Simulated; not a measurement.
# Ta2Sn: one candidate of a structure search, part 2 of 2

The task: take a trial cell of Ta2Sn to zero force and stress.

DFT PBE, scalar-relativistic, plane waves, PAW.

## Step 4: Relaxation on the finer mesh

The end of the coarse run is made exact in the group found at a tolerance of 0.06 Å and reduced to its primitive cell.

input.yaml reads:

```yaml
crystal:
  lattice:
    - [0.0, 3.2265756905, 3.2265756905]
    - [3.2265756905, 0.0, 3.2265756905]
    - [3.2265756905, 3.2265756905, 0.0]
  atoms:
    - { symbol: Ta, position: [0.25, 0.25, 0.25] }
    - { symbol: Ta, position: [0.75, 0.75, 0.75] }
    - { symbol: Sn, position: [0.0, 0.0, 0.0] }
basis:
  ecutwfc: 420
kpoints:
  mp_grid: { grid: [12, 12, 12] }
hamiltonian:
  xc: pbe
scf:
  occupations: { method: gaussian, width: 0.1 }
output:
  forces: true
  stress: true
  eigenvalues: true
  write_density: true
  write_potential: true
  elf: true
  volumetric_format: npy
relax:
  adjacent_minimum: "off"
  f_tol: 0.01
  max_steps: 80
  cell: { stress_tol: 0.05 }
```

Run with:

```console
> dft run input.yaml --threads 1 --pin off --max-ram 2560MiB --backend cpu --events-out ev --progress --plain --runs-dir out
```

What it wrote:

```text
Warning: RAYON_NUM_THREADS=1 ignored (pool sized by the plan → 1); use --threads N
Engine: dft, x86_64-unknown-linux-gnu
Pseudopotentials: kind: paw
Pseudopotential: Ta, paw, valence charge 13, recommended cutoff 420 eV (normal), Ta.paw
Pseudopotential: Sn, paw, valence charge 14, recommended cutoff 420 eV (normal), Sn.paw
Functional definition: PBE
  parameter kappa = 0.804
  parameter beta = 0.06672455060314922
  exchange = pbe_x(kappa = kappa, mu = beta*pi^2/3)
  correlation = pbe_c(beta = beta)
Crystal: 3 atoms, lattice volume = 67.182 Å³
Basis set: ecut = 420 eV, 1363 PW (Γ), exchange–correlation on 64×64×64 points (8 copies of the dense FFT grid, shifted against one another)
Bands: 24, of which v1, the nominal top of the filled ones, is band 20 counted from 1 (19 counted from 0)
Symmetry: 48 space group operations
Space group: Fm-3m (ITA 225), of the structure as read, at distance tolerance 4.1e-5 Å
k-points: 72 of 1728
Non-local potential: Ta, projectors of the file, l = 0: 3, l = 1: 2, l = 2: 2, l = 3: 1
Non-local potential: Sn, projectors of the file, l = 0: 2, l = 1: 2, l = 2: 2, l = 3: 2
PAW form: soft (Blöchl's): semilocal exchange-correlation on the pseudo side does not see the compensation charge
PAW one-centre angular grid: Ta, 590 points (default); XC on 64 Gauss nodes
PAW one-centre angular grid: Sn, 590 points (default); XC on 64 Gauss nodes
Initial density: superposition of atomic densities (neutral atoms: chi_scale 0, normalization atom), corrected by the library's trained network
Initial wavefunctions: pseudopotential atomic-orbital guess
Functional: x = pbe(κ = 0.804, μ = 0.2195149727645171), c = pbe(β = 0.06672455060314922)
SCF iter   1: F=—  HF=-25886.279999 eV  |F-HF|=—  |Δ(HF+E_count)|=         —  Δρ=5.52e-3  dr2=2.10e-2  ethr=1.77e-3  ⟨swp⟩=5.6  Hψ=7642  notcnv=0
preconditioner: auto → Kerker (q_TF=auto, 2.502 Å⁻¹)  [metal: Δε(μ)=0.044 eV  Ē_g=11.808 eV  σ=0.100 eV  W_gap=0.24  n_scr=14 (ndim 8)  ℏωp=22.2 eV  f_vac=0.000  D(μ)=2.47/eV (n_scr^D=14)]
SCF iter   2: F=—  HF=-25886.276772 eV  |F-HF|=—  |Δ(HF+E_count)|=   3.23e-3  Δρ=3.31e-3  dr2=7.83e-3  ethr=5.24e-5  ⟨swp⟩=1.1  Hψ=2313  notcnv=0
SCF iter   3: F=—  HF=-25886.275134 eV  |F-HF|=—  |Δ(HF+E_count)|=   1.64e-3  Δρ=6.15e-4  dr2=4.57e-4  ethr=1.96e-5  ⟨swp⟩=2.0  Hψ=2207  notcnv=0
SCF iter   4: F=—  HF=-25886.275053 eV  |F-HF|=—  |Δ(HF+E_count)|=   8.05e-5  Δρ=2.68e-4  dr2=9.54e-5  ethr=1.14e-6  ⟨swp⟩=2.2  Hψ=2203  notcnv=0
SCF iter   5: F=—  HF=-25886.275050 eV  |F-HF|=—  |Δ(HF+E_count)|=   3.24e-6  Δρ=7.05e-5  dr2=7.15e-6  ethr=2.38e-7  ⟨swp⟩=2.0  Hψ=2100  notcnv=0
SCF iter   6: F=—  HF=-25886.275050 eV  |F-HF|=—  |Δ(HF+E_count)|=   7.59e-8  Δρ=1.61e-5  dr2=1.65e-7  ethr=1.79e-8  ⟨swp⟩=2.0  Hψ=2178  notcnv=0
SCF iter   7: F=-25886.275050 eV  HF=-25886.275050 eV  |F-HF|=1.05e-9  |Δ(HF+E_count)|=   6.27e-8  Δρ=2.78e-6  dr2=3.02e-9  ethr=2.50e-10  ⟨swp⟩=10.4  Hψ=12139  notcnv=0
SCF 1 converged in 7 iterations: F = -25886.275050 eV  dr2 = 3.02e-9
relax step   1: F+E_penalty+E_count = -25886.27505009 eV  Δ(F+E_penalty+E_count) = +0.000e0 eV  max|allowed force component| = 1.388e-17 eV/Å  Δτ_max = 0.0000 Å  P = -0.171 GPa  Ω = 67.182 Å³  (7 SCF iters, dr2 threshold 1.00e-7 eV, accepted)
Crystal: 3 atoms, lattice volume = 66.909 Å³
Basis set: ecut = 420 eV, 1291 PW (Γ), exchange–correlation on 64×64×64 points (8 copies of the dense FFT grid, shifted against one another)
Initial density: handed on by an earlier stage of this run
Initial wavefunctions: those handed on with the density
iter 1 solved again at ethr=9.58e-8 eV; its pass at ethr=3.10e-3 eV (dr2=3.83e-5 eV) is discarded
SCF iter   1: F=—  HF=-25886.274983 eV  |F-HF|=—  |Δ(HF+E_count)|=         —  Δρ=2.00e-4  dr2=3.98e-5  ethr=9.58e-8  ⟨swp⟩=3.0  Hψ=10193  notcnv=0
preconditioner: auto → Kerker (q_TF=auto, 2.504 Å⁻¹)  [metal: Δε(μ)=0.044 eV  Ē_g=11.916 eV  σ=0.100 eV  W_gap=0.24  n_scr=14 (ndim 8)  ℏωp=22.2 eV  f_vac=0.000  D(μ)=2.52/eV (n_scr^D=14)]
SCF iter   2: F=—  HF=-25886.274980 eV  |F-HF|=—  |Δ(HF+E_count)|=   2.70e-6  Δρ=1.20e-4  dr2=1.47e-5  ethr=9.58e-8  ⟨swp⟩=1.9  Hψ=1917  notcnv=0
SCF iter   3: F=—  HF=-25886.274976 eV  |F-HF|=—  |Δ(HF+E_count)|=   3.83e-6  Δρ=2.62e-5  dr2=9.38e-7  ethr=3.68e-8  ⟨swp⟩=2.0  Hψ=2225  notcnv=0
SCF iter   4: F=—  HF=-25886.274976 eV  |F-HF|=—  |Δ(HF+E_count)|=   1.43e-7  Δρ=1.07e-5  dr2=1.75e-7  ethr=2.35e-9  ⟨swp⟩=2.7  Hψ=2622  notcnv=0
iter 5 did not close the SCF: its close was put off for the readings that it lacked (scf_convergence_deferred on its scf_iter line)
SCF iter   5: F=-25886.274976 eV  HF=-25886.274976 eV  |F-HF|=3.78e-10  |Δ(HF+E_count)|=   2.36e-8  Δρ=3.11e-6  dr2=1.09e-8  ethr=4.38e-10  ⟨swp⟩=2.3  Hψ=2373  notcnv=0
SCF iter   6: F=-25886.274976 eV  HF=-25886.274976 eV  |F-HF|=1.93e-10  |Δ(HF+E_count)|=   1.25e-9  Δρ=6.85e-7  dr2=3.02e-10  ethr=2.73e-11  ⟨swp⟩=5.9  Hψ=10029  notcnv=0
SCF 2 converged in 6 iterations: F = -25886.274976 eV  dr2 = 3.02e-10
relax step   2: F+E_penalty+E_count = -25886.27497624 eV  Δ(F+E_penalty+E_count) = +7.386e-5 eV  max|allowed force component| = 1.773e-17 eV/Å  Δτ_max = 0.0000 Å  P = +0.381 GPa  Ω = 66.909 Å³  energy of the carried Pulay correction = +1.031e-4 eV  (6 SCF iters, dr2 threshold 7.30e-8 eV, rejected (line search))
Crystal: 3 atoms, lattice volume = 67.098 Å³
iter 1 solved again at ethr=4.80e-8 eV; its pass at ethr=3.10e-3 eV (dr2=1.92e-5 eV) is discarded
SCF iter   1: F=—  HF=-25886.275128 eV  |F-HF|=—  |Δ(HF+E_count)|=         —  Δρ=1.38e-4  dr2=1.90e-5  ethr=4.80e-8  ⟨swp⟩=3.0  Hψ=10193  notcnv=0
preconditioner: auto → Kerker (q_TF=auto, 2.503 Å⁻¹)  [metal: Δε(μ)=0.043 eV  Ē_g=11.915 eV  σ=0.100 eV  W_gap=0.24  n_scr=14 (ndim 8)  ℏωp=22.2 eV  f_vac=0.000  D(μ)=2.51/eV (n_scr^D=14)]
SCF iter   2: F=—  HF=-25886.275131 eV  |F-HF|=—  |Δ(HF+E_count)|=   2.66e-6  Δρ=8.30e-5  dr2=7.04e-6  ethr=4.75e-8  ⟨swp⟩=1.7  Hψ=1831  notcnv=0
SCF iter   3: F=—  HF=-25886.275128 eV  |F-HF|=—  |Δ(HF+E_count)|=   2.67e-6  Δρ=1.80e-5  dr2=4.45e-7  ethr=1.76e-8  ⟨swp⟩=2.0  Hψ=2224  notcnv=0
SCF iter   4: F=—  HF=-25886.275128 eV  |F-HF|=—  |Δ(HF+E_count)|=   6.41e-7  Δρ=7.33e-6  dr2=8.29e-8  ethr=1.11e-9  ⟨swp⟩=2.7  Hψ=2624  notcnv=0
SCF iter   5: F=—  HF=-25886.275128 eV  |F-HF|=—  |Δ(HF+E_count)|=   1.13e-8  Δρ=2.14e-6  dr2=5.17e-9  ethr=2.07e-10  ⟨swp⟩=2.3  Hψ=2377  notcnv=0
SCF iter   6: F=—  HF=-25886.275128 eV  |F-HF|=—  |Δ(HF+E_count)|=  6.29e-10  Δρ=4.83e-7  dr2=1.54e-10  ethr=1.29e-11  ⟨swp⟩=2.0  Hψ=2208  notcnv=0
SCF iter   7: F=-25886.275128 eV  HF=-25886.275128 eV  |F-HF|=0.00e0  |Δ(HF+E_count)|=  1.42e-10  Δρ=8.09e-8  dr2=4.17e-12  ethr=1.00e-12  ⟨swp⟩=6.4  Hψ=8330  notcnv=0
SCF 3 converged in 7 iterations: F = -25886.275128 eV  dr2 = 4.17e-12
relax step   3: F+E_penalty+E_count = -25886.27512760 eV  Δ(F+E_penalty+E_count) = -7.750e-5 eV  max|allowed force component| = 7.401e-17 eV/Å  Δτ_max = 0.0000 Å  P = -0.001 GPa  Ω = 67.098 Å³  energy of the carried Pulay correction = +3.199e-5 eV  (7 SCF iters, accepted)
Initial wavefunctions: pseudopotential atomic-orbital guess (no wavefunctions were taken with the density)
iter 1 solved again at ethr=4.50e-9 eV; its pass at ethr=3.10e-3 eV (dr2=1.80e-6 eV) is discarded
SCF iter   1: F=—  HF=-25886.275080 eV  |F-HF|=—  |Δ(HF+E_count)|=         —  Δρ=2.67e-6  dr2=6.06e-10  ethr=4.50e-9  ⟨swp⟩=4.1  Hψ=13978  notcnv=0
preconditioner: auto → Kerker (q_TF=auto, 2.503 Å⁻¹)  [metal: Δε(μ)=0.043 eV  Ē_g=11.912 eV  σ=0.100 eV  W_gap=0.24  n_scr=14 (ndim 8)  ℏωp=22.2 eV  f_vac=0.000  D(μ)=2.51/eV (n_scr^D=14)]
SCF iter   2: F=—  HF=-25886.275084 eV  |F-HF|=—  |Δ(HF+E_count)|=   3.38e-6  Δρ=1.39e-6  dr2=1.68e-10  ethr=1.51e-12  ⟨swp⟩=2.5  Hψ=3306  notcnv=0
iter 3 did not close the SCF: its close was put off for the readings that it lacked (scf_convergence_deferred on its scf_iter line)
SCF iter   3: F=-25886.275084 eV  HF=-25886.275084 eV  |F-HF|=7.28e-12  |Δ(HF+E_count)|=  2.95e-10  Δρ=2.11e-7  dr2=5.75e-12  ethr=1.00e-12  ⟨swp⟩=2.8  Hψ=3079  notcnv=0
iter 4 did not close the SCF: its close was put off for the readings that it lacked (scf_convergence_deferred on its scf_iter line)
SCF iter   4: F=-25886.275084 eV  HF=-25886.275084 eV  |F-HF|=7.28e-12  |Δ(HF+E_count)|=  1.09e-11  Δρ=2.82e-8  dr2=3.11e-13  ethr=1.00e-12  ⟨swp⟩=1.0  Hψ=1728  notcnv=0
iter 5 did not close the SCF: its close was put off for the readings that it lacked (scf_convergence_deferred on its scf_iter line)
SCF iter   5: F=-25886.275084 eV  HF=-25886.275084 eV  |F-HF|=3.64e-12  |Δ(HF+E_count)|=  1.09e-11  Δρ=3.48e-9  dr2=6.87e-15  ethr=1.00e-12  ⟨swp⟩=1.0  Hψ=1728  notcnv=0
iter 6 did not close the SCF: its close was put off for the readings that it lacked (scf_convergence_deferred on its scf_iter line)
SCF iter   6: F=-25886.275084 eV  HF=-25886.275084 eV  |F-HF|=0.00e0  |Δ(HF+E_count)|=  3.64e-12  Δρ=1.18e-9  dr2=1.12e-15  ethr=1.00e-12  ⟨swp⟩=1.0  Hψ=1728  notcnv=0
SCF iter   7: F=-25886.275084 eV  HF=-25886.275084 eV  |F-HF|=3.64e-12  |Δ(HF+E_count)|=  3.64e-12  Δρ=2.82e-10  dr2=1.00e-16  ethr=1.00e-12  ⟨swp⟩=2.1  Hψ=4341  notcnv=0
SCF 4 converged in 7 iterations: F = -25886.275084 eV  dr2 = 1.00e-16
relax step   4: F+E_penalty+E_count = -25886.27508358 eV  Δ(F+E_penalty+E_count) = +4.402e-5 eV  max|allowed force component| = 5.551e-17 eV/Å  Δτ_max = 0.0000 Å  P = -0.001 GPa  Ω = 67.098 Å³  stress off target by 1.05e-3 GPa  SCF on the basis re-selected at this cell (its energy is not comparable with the rows above)  (7 SCF iters)
basis re-selected at this cell: Δ(F+E_penalty+E_count) = +4.402e-5 eV, ΔP = -0.000 GPa vs the last step (what re-selecting the basis moved, of the pressure what is left beyond the Pulay correction that the steps carried, after the strain that the cell walked since its last selection, with what the two solves' SCF thresholds leave and, on support functions, any second-order correction that the steps lacked; it is no measure of the basis error at this ecutwfc). This SCF's stress stands 1.05e-3 GPa from its target on what of the cell is left free (relax.cell.stress_tol is 5.00e-2 GPa) and its largest allowed force component is 5.55e-17 eV/Å (relax.f_tol is 1.00e-2 eV/Å): within both
SCF converged after 7 iterations
Free energy (F): -25886.275084 eV
Harris-Foulkes:  -25886.275084 eV  (|F-HF|=3.64e-12)
Internal energy: -25886.262514 eV  (E = F + TS)
E sigma→0 (E₀):  -25886.268799 eV
Entropy (-TS):   -0.012569 eV (-4.190 meV/atom)
Fermi energy:    14.632303 eV
--- Per-component energies (eV) ---
  E_band       = -366.210404
  E_kinetic    = 918.420644
  E_local      = -2318.745116  (includes V_loc(G=0)·N_el)
  E_nonlocal   = -3.220437
  E_hartree    = 1062.541607
  E_xc         = -817.290655
  E_vxc        = -501.708769  (∫ρ·V_xc dr)
  E_paw        = -20932.460820  (= ΣΔE_a)
  E_vpaw       = -586.040226  (= ΣTr[D̂ρ^β])
  E_aug_tail   = 0.000286  (compensation charges beyond the density's cutoff)
  E_ewald      = -3795.508022
  E_smearing   = -0.012569  (= −TS)
  E_closure    = 0.000000  (closes the sum)
  Σ components = -25886.275084   (vs F -25886.275084, Δ=0.00e0)
--- Forces (eV/Å), atoms counted from 1 ---
  atom   1  Ta     0.00000000     0.00000000     0.00000000
  atom   2  Ta    -0.00000000    -0.00000000    -0.00000000
  atom   3  Sn     0.00000000     0.00000000    -0.00000000
  max |Σ_I F_I| component: 3.70e-17 eV/Å
--- Stress (GPa, compression-positive) ---
       -0.001047      -0.000000      -0.000000
       -0.000000      -0.001047      -0.000000
       -0.000000      -0.000000      -0.001047
  P = ⅓ Tr σ = -0.0010 GPa (-0.010 kbar)
--- Band table (eV; the first three rows and the last of 72) ---
  k-point 0: bands = ["-53.7569", "-53.7263", "-20.3399", "-20.3399", "-20.3399", "-20.1335", "-20.1335", "-20.1335", "-6.6006", "-6.6006", "-6.6006", "-6.5336", "-6.5336", "4.3250", "10.8238", "10.8238", "10.8238", "12.4078", "12.4078", "16.4788", "17.1894", "17.1894", "17.1894", "18.9217"]
  k-point 1: bands = ["-53.7564", "-53.7268", "-20.3365", "-20.3365", "-20.3365", "-20.1380", "-20.1371", "-20.1371", "-6.6027", "-6.6011", "-6.6011", "-6.5332", "-6.5332", "4.4045", "10.7344", "10.8709", "10.8709", "12.4569", "12.4569", "16.7133", "16.9361", "17.0673", "17.0673", "18.2133"]
  k-point 2: bands = ["-53.7548", "-53.7283", "-20.3266", "-20.3265", "-20.3265", "-20.1511", "-20.1478", "-20.1478", "-6.6085", "-6.6026", "-6.6026", "-6.5321", "-6.5321", "4.6346", "10.5034", "11.0057", "11.0057", "12.6058", "12.6058", "16.3156", "16.7230", "16.7230", "17.3124", "17.3540"]
  k-point 71: bands = ["-53.7414", "-53.7414", "-20.3847", "-20.3768", "-20.2398", "-20.2398", "-20.1046", "-20.0987", "-6.6268", "-6.6268", "-6.6133", "-6.5278", "-6.5237", "6.4691", "9.9963", "9.9963", "12.4567", "12.5751", "13.5349", "13.5349", "15.1659", "15.1659", "15.4797", "16.2819"]
--- Relaxed structure (3 steps of the walk, 2 accepted, 1 SCFs on fresh bases) ---
  F+E_penalty+E_count = -25886.27508358 eV   max|allowed force component| = 5.551e-17 eV/Å   (the final SCF, on the basis selected at the relaxed cell)
  cell:  # Å, volume = 67.0976 Å³
    - [-3.821529024671693e-35, 3.225217325216248, 3.225217325216248]
    - [3.225217325216248, 6.369215041119485e-36, 3.225217325216248]
    - [3.225217325216248, 3.225217325216248, 1.9107645123358462e-35]
  atoms:
    - { symbol: Ta, position: [0.25, 0.25, 0.25] }
    - { symbol: Ta, position: [0.7500000000000001, 0.7500000000000001, 0.7500000000000001] }
    - { symbol: Sn, position: [-5.7448643967068374e-36, 4.533714856476628e-38, 5.550562331429267e-36] }
```

Run time: 51 s. Hardware: 1 thread of Intel Xeon at 2.50GHz (Skylake/Cascade Lake), shared host; peak memory 0.45 GiB.

Relaxation path:

```csv
step,energy from step 1 (eV/cell),largest force component (eV/Å),pressure (GPa),volume (Å³)
1,0.0000,0.0000,-0.17,67.18
2,0.0001,0.0000,0.38,66.91
3,-0.0001,0.0000,0.00,67.10
4,0.0000,0.0000,0.00,67.10
```

Step 1 is the start. Step 4 repeats the geometry before it on a plane-wave basis chosen anew for that cell, so its energy need not be comparable with the rows above. Step 2 was tried and not accepted.

Lengths and angles in the start's conventional setting:

|  | before | after | change |
| --- | --- | --- | --- |
| a (Å) | 6.453 | 6.450 | 0.0 % |
| b (Å) | 6.453 | 6.450 | 0.0 % |
| c (Å) | 6.453 | 6.450 | 0.0 % |
| volume (Å³/atom) | 22.39 | 22.37 | -0.1 % |
| shortest distance (Å) | 2.794 | 2.793 | 0.0 % |
| space group (0.01 Å) | Fm-3m | Fm-3m | same |

Forces and stress were held to the start's 48 operations: a distortion of lower symmetry was not tested.

The maps below are laid out on this run's own conventional cell (a, b, c = 6.450, 6.450, 6.450 Å).

Density in a lattice plane of the grid's cell (edges 6.45 and 6.45 Å, at 0.250 of the third edge), which holds Ta.

Ten even steps from '0' (0.15 e/Å³) to '9' (4.28 e/Å³):
```
000000000000000000000000
000001110000000001110000
000035753000000035753000
000279997200000279997200
001399799310001399799310
000279997200000279997200
000035753000000035753000
000001110000000001110000
000000000000000000000000
000000000000000000000000
000000000000000000000000
000001110000000001110000
000035753000000035753000
000279997200000279997200
001399799310001399799310
000279997200000279997200
000035753000000035753000
000001110000000001110000
000000000000000000000000
000000000000000000000000
```
Columns run along the first of these edges and rows up along the second, over one cell in 24 and 20 even steps from the bottom left corner. Atoms in the plane (fractional): Ta at (0.25, 0.25), Ta at (0.75, 0.75), Ta at (0.25, 0.75), Ta at (0.75, 0.25).

ELF in the same plane.

Ten even steps from '0' (0.00) to '9' (0.76):
```
555445554455555445554455
553225652235553225652235
652269996325652269996225
754697579645754697579645
755993039955755993039955
754697579645754697579645
652269996225652369996225
553225652235553225652235
555445554455555445554455
555667776655555667776655
555445554455555445554455
553225652235553225652235
652269996225652269996325
754697579645754697579645
755993039955755993039955
754697579645754697579645
652369996225652269996225
553225652235553225652235
555445554455555445554455
555667776655555667776655
```
Columns run along the first of these edges and rows up along the second, over one cell in 24 and 20 even steps from the bottom left corner. Atoms in the plane (fractional): Ta at (0.25, 0.25), Ta at (0.75, 0.75), Ta at (0.25, 0.75), Ta at (0.75, 0.25).

Both are smooth fields of the valence electrons: close to the nuclei they are not physical.

The highest ELF values outside the cores: 0.56 on the Ta–Ta line, 1.6 Å from Ta.

## Step 5: Variant: ecutrho_ratio 12

input.yaml reads:

```yaml
crystal:
  lattice:
    - [0.0, 3.2252173252, 3.2252173252]
    - [3.2252173252, 0.0, 3.2252173252]
    - [3.2252173252, 3.2252173252, 0.0]
  atoms:
    - { symbol: Ta, position: [0.25, 0.25, 0.25] }
    - { symbol: Ta, position: [0.75, 0.75, 0.75] }
    - { symbol: Sn, position: [0.0, 0.0, 0.0] }
basis:
  ecutwfc: 420
  ecutrho_ratio: 12
kpoints:
  mp_grid: { grid: [12, 12, 12] }
hamiltonian:
  xc: pbe
scf:
  occupations: { method: gaussian, width: 0.1 }
output:
  forces: true
  eigenvalues: true
  stress: true
```

Run with:

```console
> dft run input.yaml --threads 1 --pin off --max-ram 2560MiB --backend cpu --events-out ev --progress --plain --runs-dir out
```

What it wrote, cut to the lines that bear on the results:

```text
Warning: RAYON_NUM_THREADS=1 ignored (pool sized by the plan → 1); use --threads N
[...]
Pseudopotentials: kind: paw
Pseudopotential: Ta, paw, valence charge 13, recommended cutoff 420 eV (normal), Ta.paw
Pseudopotential: Sn, paw, valence charge 14, recommended cutoff 420 eV (normal), Sn.paw
Functional definition: PBE
[...]
Crystal: 3 atoms, lattice volume = 67.098 Å³
Basis set: ecut = 420 eV, 1363 PW (Γ), exchange–correlation on 108×108×108 points (8 copies of the dense FFT grid, shifted against one another)
Bands: 24, of which v1, the nominal top of the filled ones, is band 20 counted from 1 (19 counted from 0)
Symmetry: 48 space group operations
Space group: Fm-3m (ITA 225), of the structure as read, at distance tolerance 4.1e-5 Å
k-points: 72 of 1728
[...]
SCF iter   1: F=—  HF=-25886.280091 eV  |F-HF|=—  |Δ(HF+E_count)|=         —  Δρ=5.53e-3  dr2=2.10e-2  ethr=1.77e-3  ⟨swp⟩=5.7  Hψ=7642  notcnv=0
[...]
SCF iter   7: F=-25886.275081 eV  HF=-25886.275081 eV  |F-HF|=1.00e-9  |Δ(HF+E_count)|=   6.01e-8  Δρ=2.76e-6  dr2=2.96e-9  ethr=2.50e-10  ⟨swp⟩=6.3  Hψ=6941  notcnv=0
[...]
SCF converged after 7 iterations
Free energy (F): -25886.275081 eV
[...]
E sigma→0 (E₀):  -25886.268796 eV
Entropy (-TS):   -0.012569 eV (-4.190 meV/atom)
Fermi energy:    14.632304 eV
[...]
--- Forces (eV/Å), atoms counted from 1 ---
  atom   1  Ta    -0.00000000    -0.00000000    -0.00000000
  atom   2  Ta     0.00000000    -0.00000000     0.00000000
  atom   3  Sn     0.00000000    -0.00000000    -0.00000000
[...]
--- Stress (GPa, compression-positive) ---
       -0.001037       0.000000       0.000000
       -0.000000      -0.001037       0.000000
       -0.000000      -0.000000      -0.001037
  P = ⅓ Tr σ = -0.0010 GPa (-0.010 kbar)
--- Band table (eV; the first three rows and the last of 72) ---
[... band rows left out ...]
[...]
```

It took 14 s on 1 thread of Intel Xeon at 2.50GHz (Skylake/Cascade Lake), shared host; peak memory 0.55 GiB.

| run | ending | energy change | pressure (GPa) | gap (eV) | force (eV/Å) | cycles | time |
| --- | --- | --- | --- | --- | --- | --- | --- |
| step 4 | converged | 0 | 0.0 | 0.00 | 0.00 | - | 51 s |
| variant | converged | 0.0 meV/atom | 0.0 | 0.00 | 0.00 | 7 | 14 s |

Changing the numerical grids hardly moves the energy: 0.0 meV/atom.

## Step 6: Outcome

This closing draws on all 2 parts. Changes of volume or cell count from the first structure of part 1.

```
                              quantity                                                                      value
symmetry at the end (tolerance 0.05 Å)                                                space group Fm-3m (No. 225)
                     conventional cell  a = 6.450 Å, b = 6.450 Å, c = 6.450 Å, α = 90.00°, β = 90.00°, γ = 90.00°
                                volume                                                              22.37 Å³/atom
     energy over the elements, grey Sn                                                              +0.81 eV/atom
                       gap on the mesh                                                               none (metal)
```

What this shows: The space group Fm-3m (No. 225) is kept, and the volume per atom grows by 11.9 % from the first guess. With a positive formation energy it can't be a ground state. No finished test with a distortion of lower symmetry is shown, so the end may be a saddle point. Spin-orbit coupling is left out for Ta.
